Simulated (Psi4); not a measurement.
# GeH4O2 (SMILES [OH][GeH2][OH]) at B2PLYP/cc-pVDZ (density fitting for correlation), part 2 of 2

Psi4 1.11.

## (3) The distorted shape, same level

Contents of geh4o2.xyz:

```xyz
7
GeH4O2
O     -1.376424    -0.413840     0.584632
Ge     0.138376     0.379160     1.063832
O      1.462276    -0.796740     1.159132
H     -1.634900    -0.418700    -1.122100
H      0.478276     1.462660     0.019432
H     -0.057624     0.865260     2.495832
H      1.740476    -1.133040     0.304732
```

Contents of run.py:

```python
import numpy as np
from ase.calculators.psi4 import Psi4
from ase.io import read

a = read('geh4o2.xyz')
calc = Psi4(atoms=a, method='b2plyp', basis='cc-pVDZ', memory='2200MB', num_threads=1, charge=0, multiplicity=1, label='calc')
calc.psi4.set_options({'puream': True, 'e_convergence': 1e-09, 'd_convergence': 1e-08, 'scf_type': 'pk', 'dft_radial_points': 99, 'dft_spherical_points': 590, 'num_frozen_docc': 11})
a.calc = calc

print(f'energy: {a.get_potential_energy():.6f} eV')
```

The run is started by

```bash
$ python run.py
```

calc.dat:

```text
=> Loading Basis Set <=

    Name: CC-PVDZ
    Role: ORBITAL
    Keyword: BASIS

         ---------------------------------------------------------
                                   SCF
                              RKS Reference
                        1 Threads,   2098 MiB Core
         ---------------------------------------------------------

  ==> Geometry <==

    Molecular point group: c1
    Full point group: C1

    Geometry (in Angstrom), charge = 0, multiplicity = 1:

       Center              X                  Y                   Z               Mass
    ------------   -----------------  -----------------  -----------------  -----------------
         O           -1.486776951213    -0.499767646053    -0.399904850226    15.994914619570
         GE           0.028023048787     0.293232353947     0.079295149774    73.921177761000
         O            1.351923048787    -0.882667646053     0.174595149774    15.994914619570
         H           -1.745252951213    -0.504627646053    -2.106636850226     1.007825032230
         H            0.367923048787     1.376732353947    -0.965104850226     1.007825032230
         H           -0.167976951213     0.779332353947     1.511295149774     1.007825032230
         H            1.630123048787    -1.218967646053    -0.679804850226     1.007825032230

  Running in c1 symmetry.

  Rotational constants: A =      0.49297  B =      0.20719  C =      0.16347 [cm^-1]
  Rotational constants: A =  14778.81815  B =   6211.53345  C =   4900.75887 [MHz]
  Nuclear repulsion =  216.014853687931975

  Charge       = 0
  Multiplicity = 1
  Electrons    = 52
  Nalpha       = 26
  Nbeta        = 26

  ==> Algorithm <==

  SCF Algorithm Type is PK.
  DIIS enabled.
  MOM disabled.
  Fractional occupation disabled.
  Guess Type is SAD.
  Energy threshold   = 1.00e-09
  Density threshold  = 1.00e-08
  Integral threshold = 1.00e-12

  ==> Primary Basis <==

  Basis Set: CC-PVDZ
    Blend: CC-PVDZ
    Number of shells: 35
    Number of basis functions: 75
    Number of Cartesian functions: 79
    Spherical Harmonics?: true
    Max angular momentum: 2

  ==> DFT Potential <==

   => LibXC <=

    Version 7.1.2

   => Composite Functional: B2PLYP <=

    B2PLYP Double Hybrid Exchange-Correlation Functional

    Deriv               =              1
    GGA                 =           TRUE
    Meta                =          FALSE

    Exchange Hybrid     =           TRUE
    MP2 Hybrid          =           TRUE

   => Exchange Functionals <=

    0.4700     XC_GGA_X_B88

   => Exact (HF) Exchange <=

    0.5300               HF

   => Correlation Functionals <=

    0.7300     XC_GGA_C_LYP

   => MP2 Correlation <=

    0.2700       MP2

   => LibXC Density Thresholds  <==

    XC_GGA_C_LYP:  1.00E-14
    XC_GGA_X_B88:  1.00E-15

   => Molecular Quadrature <=

    Radial Scheme          =       TREUTLER
    Pruning Scheme         =           NONE
    Nuclear Scheme         =       TREUTLER

    Blocking Scheme        =         OCTREE
    BS radius alpha        =              1
    Pruning alpha          =              1
    Radial Points          =             99
    Spherical Points       =            590
    Total Points           =         390770
    Total Blocks           =           2832
    Max Points             =            256
    Max Functions          =             75
    Weights Tolerance      =       1.00E-15

  ==> Integral Setup <==

  Using in-core PK algorithm.
   Calculation information:
      Number of atoms:                   7
      Number of AO shells:              35
      Number of primitives:            154
      Number of atomic orbitals:        79
      Number of basis functions:        75

      Integral cutoff                 1.00e-12
      Number of threads:                 1

  Performing in-core PK
  Using 8125350 doubles for integral storage.
  We computed 195687 shell quartets total.
  Whereas there are 198765 unique shell quartets.

  ==> DiskJK: Disk-Based J/K Matrices <==

    J tasked:                  Yes
    K tasked:                  Yes
    wK tasked:                  No
    Memory [MiB]:              841
    Schwarz Cutoff:          1E-12

  Cached 100.0% of DFT collocation blocks in 0.715 [GiB].

  Minimum eigenvalue in the overlap matrix is 2.1840891937E-02.
  Reciprocal condition number of the overlap matrix is 5.7863592783E-03.
    Using symmetric orthogonalization.

  ==> Pre-Iterations <==

  SCF Guess: Superposition of Atomic Densities via on-the-fly atomic UHF (no occupation information).

   -------------------------
    Irrep   Nso     Nmo
   -------------------------
     A         75      75
   -------------------------
    Total      75      75
   -------------------------

  ==> Iterations <==

                        Total Energy        Delta E     RMS |[F,P]|

   @RKS iter SAD: -2224.65946067345249   -2.22466e+03   0.00000e+00
   @RKS iter   1: -2228.27439991146457   -3.61494e+00   1.58801e-02 ADIIS/DIIS
   @RKS iter   2: -2228.41998146149808   -1.45582e-01   1.48768e-02 ADIIS/DIIS
   @RKS iter   3: -2228.88314359669039   -4.63162e-01   6.74993e-03 ADIIS/DIIS
   @RKS iter   4: -2228.99410261755611   -1.10959e-01   1.27535e-03 ADIIS/DIIS
   @RKS iter   5: -2228.99727876804036   -3.17615e-03   4.82144e-04 ADIIS/DIIS
   @RKS iter   6: -2228.99772357088568   -4.44803e-04   1.67911e-04 ADIIS/DIIS
   @RKS iter   7: -2228.99779997080259   -7.63999e-05   3.19216e-05 DIIS
   @RKS iter   8: -2228.99780383623283   -3.86543e-06   4.96788e-06 DIIS
   @RKS iter   9: -2228.99780406166110   -2.25428e-07   1.68643e-06 DIIS
   @RKS iter  10: -2228.99780411844586   -5.67848e-08   6.69236e-07 DIIS
   @RKS iter  11: -2228.99780413028247   -1.18366e-08   1.89177e-07 DIIS
   @RKS iter  12: -2228.99780413115059   -8.68113e-10   6.42968e-08 DIIS
   @RKS iter  13: -2228.99780413127519   -1.24601e-10   2.54508e-08 DIIS
   @RKS iter  14: -2228.99780413129474   -1.95541e-11   5.70222e-09 DIIS
  Energy and wave function converged.

  ==> Post-Iterations <==

   Electrons on quadrature grid:
      Ntotal   =   52.0000007368 ; deviation = 7.368e-07

    Orbital Energies [Eh]
    ---------------------

    Doubly Occupied:

       1A   -401.525971     2A    -50.824432     3A    -45.165501
       4A    -45.165364     5A    -45.165136     6A    -19.766723
       7A    -19.725409     8A     -6.666411     9A     -4.756784
      10A     -4.755971    11A     -4.754481    12A     -1.435961
      13A     -1.432878    14A     -1.428088    15A     -1.426104
      16A     -1.425882    17A     -1.117587    18A     -1.054194
      19A     -0.633776    20A     -0.529979    21A     -0.455014
      22A     -0.442994    23A     -0.409052    24A     -0.386223
      25A     -0.368623    26A     -0.358844

    Virtual:

      27A     -0.080473    28A      0.085511    29A      0.111719
      30A      0.115966    31A      0.170151    32A      0.179468
      33A      0.313738    34A      0.343868    35A      0.411318
      36A      0.428556    37A      0.462748    38A      0.510951
      39A      0.538859    40A      0.546517    41A      0.554958
      42A      0.734256    43A      0.791007    44A      0.888279
      45A      0.916629    46A      1.089387    47A      1.108790
      48A      1.126733    49A      1.148510    50A      1.194311
      51A      1.219902    52A      1.373581    53A      1.394112
      54A      1.419663    55A      1.466491    56A      1.487158
      57A      1.500682    58A      1.607731    59A      1.686051
      60A      1.751083    61A      1.914043    62A      1.954549
      63A      2.026594    64A      2.075268    65A      2.269415
      66A      2.754636    67A      2.771854    68A      2.815913
      69A      2.886068    70A      2.922315    71A      2.982445
      72A      3.065502    73A      3.099758    74A      3.164607
      75A      3.818826

    Final Occupation by Irrep:
              A
    DOCC [    26 ]
    NA   [    26 ]
    NB   [    26 ]

  @RKS Final Energy: -2228.99780413129474

   => Energetics <=

    Nuclear Repulsion Energy =            216.0148536879319749
    One-Electron Energy =               -3534.7781718404116873
    Two-Electron Energy =                1136.2432735073734875
    DFT Exchange-Correlation Energy =     -46.4777594861884609
    Empirical Dispersion Energy =           0.0000000000000000
    VV10 Nonlocal Energy =                  0.0000000000000000
    Total Energy =                      -2228.9978041312947425

Computation Completed

Properties will be evaluated at   0.000000,   0.000000,   0.000000 [a0]

Properties computed using the SCF density matrix

 Multipole Moments:

 ------------------------------------------------------------------------------------
     Multipole            Electronic (a.u.)      Nuclear  (a.u.)        Total (a.u.)
 ------------------------------------------------------------------------------------

 L = 1.  Multiply by 2.5417464519 to convert [e a0] to [Debye]
 Dipole X            :          0.3180099           -0.1838278            0.1341822
 Dipole Y            :          2.7419860           -2.3500211            0.3919650
 Dipole Z            :          1.7897412           -2.8445749           -1.0548337
 Magnitude           :                                                    1.1332765

 ------------------------------------------------------------------------------------

	total time  =         20 seconds =       0.33 minutes

   => Loading Basis Set <=

    Name: (CC-PVDZ AUX)
    Role: RIFIT
    Keyword: DF_BASIS_MP2

	 --------------------------------------------------------
	                          DF-MP2
	      2nd-Order Density-Fitted Moller-Plesset Theory
	              RMP2 Wavefunction,   1 Threads

	 --------------------------------------------------------

   => Auxiliary Basis Set <=

  Basis Set: (CC-PVDZ AUX)
    Blend: CC-PVDZ-RI
    Number of shells: 90
    Number of basis functions: 282
    Number of Cartesian functions: 337
    Spherical Harmonics?: true
    Max angular momentum: 4

	 --------------------------------------------------------
	                 NBF =    75, NAUX =   282
	 --------------------------------------------------------
	   CLASS    FOCC     OCC    AOCC    AVIR     VIR    FVIR
	   PAIRS      11      26      15      49      49       0
	 --------------------------------------------------------

	-----------------------------------------------------------
	 ==================> DF-MP2 Energies <====================
	-----------------------------------------------------------
	 Reference Energy          =   -2228.9978041312947425 [Eh]
	 Singles Energy            =      -0.0000000000000000 [Eh]
	 Same-Spin Energy          =      -0.1656839079331747 [Eh]
	 Opposite-Spin Energy      =      -0.5051026977356859 [Eh]
	 Correlation Energy        =      -0.6707866056688607 [Eh]
	 Total Energy              =   -2229.6685907369637789 [Eh]
	-----------------------------------------------------------
	 ================> DF-SCS-MP2 Energies <==================
	-----------------------------------------------------------
	 SCS Same-Spin Scale       =       0.3333333333333333 [-]
	 SCS Opposite-Spin Scale   =       1.2000000000000000 [-]
	 SCS Same-Spin Energy      =      -0.0552279693110582 [Eh]
	 SCS Opposite-Spin Energy  =      -0.6061232372828231 [Eh]
	 SCS Correlation Energy    =      -0.6613512065938814 [Eh]
	 SCS Total Energy          =   -2229.6591553378884782 [Eh]
	-----------------------------------------------------------

    B2PLYP Energy Summary
    ---------------------
    DFT Reference Energy                  = -2228.9978041312947425
    Scaled MP2 Correlation                =    -0.1811123835305924
    @Final double-hybrid DFT total energy = -2229.1789165148252323

	total time  =          0 seconds =       0.00 minutes
```

On the terminal:

```text
energy: -60659.048015 eV
```

Run time: 22 s. Hardware: 1 thread of AMD EPYC 7R43 (Zen 3), shared host; peak memory 1.3 GiB.

## (4) Results

The summary covers parts 1 to 2.

At B2PLYP/cc-pVDZ (density fitting for correlation), 11 core orbitals frozen:

```
                                                         quantity           value
                                        first shape: total energy  -2229.31818 Eh
                   first shape: HOMO energy (SCF part's orbitals)        -9.99 eV
                   first shape: LUMO energy (SCF part's orbitals)         2.02 eV
                 first shape: HOMO–LUMO gap (SCF part's orbitals)        12.01 eV
                                    distorted shape: total energy  -2229.17892 Eh
               distorted shape: HOMO energy (SCF part's orbitals)        -9.76 eV
               distorted shape: LUMO energy (SCF part's orbitals)        -2.19 eV
             distorted shape: HOMO–LUMO gap (SCF part's orbitals)         7.57 eV
energy change with the O1–H4 bond stretched from 0.959 to 1.726 Å        3.790 eV
```

**Reading.** With the O1–H4 bond stretched from 0.959 to 1.726 Å the energy rises by 3.79 eV (366 kJ/mol). The first shape isn't relaxed at this level, so the change isn't measured from a minimum. A restricted reference can't describe the breaking bond well at this length.
